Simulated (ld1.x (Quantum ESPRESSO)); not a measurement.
# Iron: generating and testing a PAW potential

Aim: build the potential from the settings below, then test how well it stands in for the atom: other configurations, scattering, ghost states and the plane-wave cutoff that it needs.

Program: ld1.x (Quantum ESPRESSO) 7.5. Reference atom: PBE, scalar-relativistic, spherical and spin-unpolarised. All values are calculated.

## Step 1: Starting point

The settings as typed:

* element: iron (Fe, Z = 26)
* type: PAW
* frozen core: [Ne]
* valence charge: 16
* reference configuration: 3s2 3p6 3d6 4s2 4p0
* partial waves: 3s (bound): rcut 1.25, rcutus 1.45 bohr; 4s (bound): rcut 1.25, rcutus 1.45 bohr; 3p (bound): rcut 1.25, rcutus 1.65 bohr; 4p (bound, empty): rcut 1.25, rcutus 1.65 bohr; 3d (bound): rcut 1.35, rcutus 1.50 bohr; 3d channel at 2.15 Ry: rcut 1.35, rcutus 1.50 bohr
* local potential: all-electron potential smoothed inside 1.20 bohr (lloc = -1)
* core correction: Bessel-smoothed model core inside 0.75 bohr
* augmentation charge: GAUSS, radius 0.95 bohr

The nodes and maxima of the atom's own shells, from an earlier all-electron run, set the scale for the radii.

All-electron outer shells of the reference configuration (PBE, scalar-relativistic, ld1.x):

```csv
shell,level (eV),outermost node (bohr),outermost maximum (bohr)
2s,-819.73,0.08,0.22
2p,-698.45,–,0.18
3s,-94.02,0.33,0.70
3p,-60.04,0.30,0.72
3d,-7.50,–,0.71
4s,-5.29,1.00,2.41
4p,-1.33,1.10,3.33
```

## Step 2: Generation

File Fe.in:

```
 &input
   title='Fe', zed=26., rel=1, dft='PBE', iswitch=3,
   config='[Ar] 3d6 4s2 4p0',
   nld=3, rlderiv=1.80, eminld=-9.0, emaxld=5.0, deld=0.04
 /
 &inputp
   pseudotype=3, lpaw=.true., tm=.true., lloc=-1, rcloc=1.20,
   nlcc=.true., new_core_ps=.true., rcore=0.75,
   which_augfun='GAUSS', rmatch_augfun=0.95,
   file_pseudopw='Fe.UPF', file_wfcaegen='ae.wfc', file_wfcncgen='nc.wfc', file_beta='beta', file_chi='chi', file_wfcusgen='us.wfc'
 /
6
3S  1  0   2.00   0.00  1.25  1.45  0.0
4S  2  0   2.00   0.00  1.25  1.45  0.0
3P  2  1   6.00   0.00  1.25  1.65  0.0
4P  3  1   0.00   0.00  1.25  1.65  0.0
3D  3  2   6.00   0.00  1.35  1.50  0.0
3D  3  2   0.00   2.15  1.35  1.50  0.0
 &test
   configts(1)='3s2 3p6 3d6 4s2 4p0'
 /
```

On the command line:

```console
$ ld1.x < Fe.in > Fe.out
```

What the program wrote to Fe.out (without the banner and most projector matrices):

```text
     Program LD1 v.7.5
     --------------------------- All-electron run ----------------------------

     Fe
     scalar relativistic calculation

     atomic number is 26.00
     dft =PBE   lsd =0 sic =0 latt =0  beta=0.20 tr2=1.0E-14
     Exchange-correlation= PBE
                           (   1   4   3   4   0   0   0)
     mesh =1191 r(mesh) = 101.18024 a.u. xmin = -7.00 dx = 0.01250
     1 Ry =  13.60569312 eV, c = 137.03599908

     n l     nl                  e(Ry)          e(Ha)          e(eV)
     1 0     1S 1( 2.00)      -514.4115      -257.2057     -6998.9247
     2 0     2S 1( 2.00)       -60.2488       -30.1244      -819.7264
     2 1     2P 1( 6.00)       -51.3354       -25.6677      -698.4539
     3 0     3S 1( 2.00)        -6.9102        -3.4551       -94.0175
     3 1     3P 1( 6.00)        -4.4131        -2.2065       -60.0427
     3 2     3D 1( 6.00)        -0.5516        -0.2758        -7.5048
     4 0     4S 1( 2.00)        -0.3889        -0.1945        -5.2918
     4 1     4P 1( 0.00)        -0.0974        -0.0487        -1.3253

     final scf error:  5.6E-15 reached in  30 iterations

     Etot =   -2544.902313 Ry,   -1272.451157 Ha,  -34625.159902 eV

     Ekin =    2575.339029 Ry,    1287.669514 Ha,   35039.272513 eV
     Encl =   -6085.383349 Ry,   -3042.691675 Ha,  -82795.858387 eV
     Eh   =    1076.231767 Ry,     538.115884 Ha,   14642.879154 eV
     Exc  =    -111.089760 Ry,     -55.544880 Ha,   -1511.453182 eV

     normalization and overlap integrals

     s(1S/1S) =  1.000000  <r> =   0.0585  <r2> =    0.0046  r(max) =   0.0385
     s(2S/2S) =  1.000000  <r> =   0.2669  <r2> =    0.0841  r(max) =   0.2213
     s(2P/2P) =  1.000000  <r> =   0.2355  <r2> =    0.0682  r(max) =   0.1790
     s(3S/3S) =  1.000000  <r> =   0.8106  <r2> =    0.7587  r(max) =   0.6990
     s(3P/3P) =  1.000000  <r> =   0.8577  <r2> =    0.8683  r(max) =   0.7167
     s(3D/3D) =  1.000000  <r> =   1.1409  <r2> =    1.7649  r(max) =   0.7078
     s(4S/4S) =  1.000000  <r> =   2.9886  <r2> =   10.4166  r(max) =   2.4095
     s(4P/4P) =  1.000000  <r> =   4.4716  <r2> =   24.1571  r(max) =   3.3348

     ------------------------ End of All-electron run ------------------------

     --------------------- Generating PAW atomic setup --------------------

      Generating local potential from pseudized AE potential:
      Matching radius rcloc =   1.2000

      Local pseudo, rcloc= 1.212 Estimated cut-off energy=    16.93 Ry

      Computing core charge for nlcc:

       r > 0.75 : true rho core
      Core charge pseudized with two Bessel functions
      Integrated core pseudo-charge :   0.69
      Wfc-us  3S rcutus= 1.443  Estimated cut-off energy=    26.43 Ry
      Wfc-us  4S rcutus= 1.443  Estimated cut-off energy=    54.43 Ry
      Wfc-us  3P rcutus= 1.635  Estimated cut-off energy=    32.21 Ry
      Wfc-us  4P rcutus= 1.635  Estimated cut-off energy=    61.10 Ry
      Wfc-us  3D rcutus= 1.517  Estimated cut-off energy=    50.36 Ry
      Wfc-us  3D rcutus= 1.517  Estimated cut-off energy=    90.93 Ry

     Required augmentation: GAUSS   radius:    0.950000
     Message from routine us2paw:
     GAUSS augmentation functions are ususally harder than BESSEL; use BESSEL instead unless you have discontinuity in local potential

     Estimated PAW energy = -328.605779 Ryd

     The PAW screened D coefficients
     4.07722     3.63469     0.00000     0.00000     0.00000     0.00000
     3.63469     1.66052     0.00000     0.00000     0.00000     0.00000
     0.00000     0.00000    -2.82222     0.44760     0.00000     0.00000
     0.00000     0.00000     0.44760    -0.04414     0.00000     0.00000
     0.00000     0.00000     0.00000     0.00000    -1.27112    -0.84640
     0.00000     0.00000     0.00000     0.00000    -0.84640    -3.29059

     The PAW descreened D coefficients (US)
     3.77934    -0.79037     0.00000     0.00000     0.00000     0.00000
    -0.79037    -1.29982     0.00000     0.00000     0.00000     0.00000
     0.00000     0.00000     9.86429    -1.82119     0.00000     0.00000
     0.00000     0.00000    -1.82119    -2.42920     0.00000     0.00000
     0.00000     0.00000     0.00000     0.00000     8.32844     1.28199
     0.00000     0.00000     0.00000     0.00000     1.28199    -6.78722

     ------------------- End of pseudopotential generation -------------------

     [... the all-electron block is printed once more ...]


     Computing logarithmic derivative in   1.79620
     Computing logarithmic derivative in   1.79620
     Computing the partial wave expansion
     R is outside the sphere for l=    0 j= 0.00
     R is outside the sphere for l=    0 j= 0.00
     R is outside the sphere for l=    1 j= 0.00
     R is outside the sphere for l=    1 j= 0.00
     R is outside the sphere for l=    2 j= 0.00
     R is outside the sphere for l=    2 j= 0.00

     ---------------------- Testing the pseudopotential ----------------------

     Fe
     scalar relativistic calculation

     atomic number is 26.00   valence charge is 16.00
     dft = SLA  PW   PBX  PBC   lsd =0 sic =0 latt =0  beta=0.20 tr2=1.0E-14
     mesh =1191 r(mesh) = 101.18024 xmin = -7.00 dx = 0.01250

     n l     nl             e AE (Ry)        e PS (Ry)    De AE-PS (Ry)
     1 0     3S   1( 2.00)       -6.91016       -6.91012       -0.00004
     2 1     3P   1( 6.00)       -4.41305       -4.41302       -0.00004
     3 2     3D   1( 6.00)       -0.55159       -0.55156       -0.00003
     2 0     4S   1( 2.00)       -0.38894       -0.38893       -0.00001
     3 1     4P   1( 0.00)       -0.09741       -0.09741       -0.00000

     eps = 2.4E-15  iter =  6

     Etot =   -2544.902313 Ry,   -1272.451157 Ha,  -34625.159902 eV
     Etotps =  -328.605772 Ry,    -164.302886 Ha,   -4470.909288 eV

     Ekin =     280.100266 Ry,     140.050133 Ha,    3810.958261 eV
     Encl =    -708.447245 Ry,    -354.223622 Ha,   -9638.915809 eV
     Ehrt =     210.831093 Ry,     105.415547 Ha,    2868.503154 eV
     Ecxc =    -111.089886 Ry,     -55.544943 Ha,   -1511.454894 eV
     (Ecc =      -1.176926 Ry,      -0.588463 Ha,     -16.012892 eV)

     ---------------------- End of pseudopotential test ----------------------
```

It took 2.1 s on 1 thread of Neoverse-V1, shared host. This counts the later configuration tests of the new file too.

Partial waves on a coarse radial grid (AE all-electron, PS pseudo):

```
r (bohr)    3s AE   3s PS
   0.082  -0.0644  0.2442
   0.165  -0.6428  0.4799
   0.248  -0.4782  0.6936
   0.330   0.0168  0.8741
   0.413   0.5268  1.0188
   0.495   0.9052  1.1201
   0.578   1.1350  1.1789
   0.660   1.2312  1.1950
   0.742   1.2323  1.1731
   0.825   1.1703  1.1181
   0.908   1.0721  1.0375
   0.990   0.9588  0.9407
   1.072   0.8417  0.8349
   1.155   0.7272  0.7261
   1.238   0.6214  0.6218
   1.320   0.5274  0.5277
   1.402   0.4445  0.4446
   1.485   0.3718  0.3718
   1.568   0.3095  0.3095
   1.650   0.2573  0.2573
   1.733   0.2127  0.2127
   1.815   0.1757  0.1757
   1.898   0.1445  0.1445
   1.980   0.1189  0.1189
   2.062   0.0977  0.0977
   2.145   0.0799  0.0799
```

(Continued in part 2 of 2.)
